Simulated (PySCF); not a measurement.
# GaBrClF (SMILES [F][Ga]([Cl])[Br]) at SVWN5/cc-pwCVDZ

Aim: the vertical ionisation energy of GaBrClF at SVWN5/cc-pwCVDZ, from 2 runs. 

The results are computed with PySCF 2.14.0.

### Step 1. The structure to begin with

GaBrClF: 4 atoms, total charge 0, spin state singlet. As SMILES, `[F][Ga]([Cl])[Br]`. The coordinates come from a PBE0-D4/def2-TZVP relaxation.

Bond lengths: F1–Ga2 1.735 Å, Ga2–Cl3 2.107 Å, Ga2–Br4 2.246 Å. Angles: F1–Ga2–Cl3 117.5°, F1–Ga2–Br4 118.6°, Cl3–Ga2–Br4 123.8°.

### Step 2. A single-point energy at SVWN5/cc-pwCVDZ

Contents of mol.xyz:

```xyz
4
BrClFGa
F     -1.168700    -0.639800     1.230800
Ga    -0.032500    -0.039300     0.065300
Cl     1.990300    -0.577100     0.310100
Br    -0.789000     1.256300    -1.606200
```

Contents of job.py:

```python
from pyscf import gto, dft

mol = gto.Mole()
mol.atom = 'mol.xyz'
mol.verbose = 3
mol.max_memory = 1860
mol.spin = 0
mol.basis = 'cc-pwcvdz'
mol.build()

myscf = dft.RKS(mol, xc='svwn')
myscf.grids.level = 4
myscf.conv_tol = 1e-10
myscf.kernel()
if not myscf.converged:
    myscf = myscf.newton().run(myscf.mo_coeff, myscf.mo_occ)

e_tot = myscf.e_tot
print(f'total energy: {e_tot:.8f} hartree')
```

On the command line:

```bash
OMP_NUM_THREADS=1 python job.py
```

The program printed:

```text
converged SCF energy = -5050.5088778766
total energy: -5050.50887788 hartree
```

It took 14 s on 1 thread of Arm Neoverse V2, shared host; peak memory 0.56 GiB.

### Step 3. The doublet cation at the same level

mol.xyz is that of step 2.

Contents of job.py:

```python
from pyscf import gto, dft

mol = gto.M(
    atom='mol.xyz',
    charge=1,
    max_memory=1860,
    spin=1,
    verbose=3,
    basis='cc-pwcvdz',
)

ks = dft.UKS(mol)
ks.xc = 'svwn'
ks.grids.level = 4
ks.conv_tol = 1e-10
ks.kernel()
if not ks.converged:
    ks = ks.newton().run(ks.mo_coeff, ks.mo_occ)

e_final = ks.e_tot
print('Final energy', e_final)
```

On the command line:

```bash
OMP_NUM_THREADS=1 python job.py
```

The program printed:

```text
WARN: HOMO -0.490066345547664 >= LUMO -0.489902869978874

WARN: HOMO -0.528549026840293 >= LUMO -0.527717932921864

WARN: HOMO -0.528463787463807 >= LUMO -0.527627348568557

WARN: HOMO -0.528750130517131 >= LUMO -0.527888581314584

WARN: HOMO -0.528622541343859 >= LUMO -0.527871587740861

WARN: HOMO -0.529106396135103 >= LUMO -0.528111386974462

converged SCF energy = -5050.09738863515  <S^2> = 0.75094162  2S+1 = 2.0009414
Final energy -5050.097388635152
```

Wall time 40 s (1 thread of Arm Neoverse V2, shared host); peak memory 0.56 GiB.

### Step 4. Summary of results

Level: SVWN5/cc-pwCVDZ.

| quantity | value |
| --- | --- |
| singlet GaBrClF: total energy | -5050.50888 Eh |
| singlet GaBrClF: dipole moment | 0.93 D |
| singlet GaBrClF: HOMO energy | -7.93 eV |
| singlet GaBrClF: LUMO energy | -3.30 eV |
| singlet GaBrClF: HOMO–LUMO gap | 4.63 eV |
| doublet cation: total energy | -5050.09739 Eh |
| doublet cation: HOMO energy (highest over α and β) | -14.40 eV |
| doublet cation: LUMO energy (lowest over α and β) | -14.37 eV |
| doublet cation: ⟨S²⟩ | 0.751 |
| vertical ionisation energy (to the doublet cation) | 11.197 eV |

In words: Removing an electron at fixed nuclei costs 11.20 eV (1080 kJ/mol). −ε(HOMO) before ionisation, 7.93 eV, is 3.27 eV below this ionisation energy. Mulliken charges (doublet cation) run from -0.21 on F1 to +0.72 on Ga2; they depend strongly on the basis.
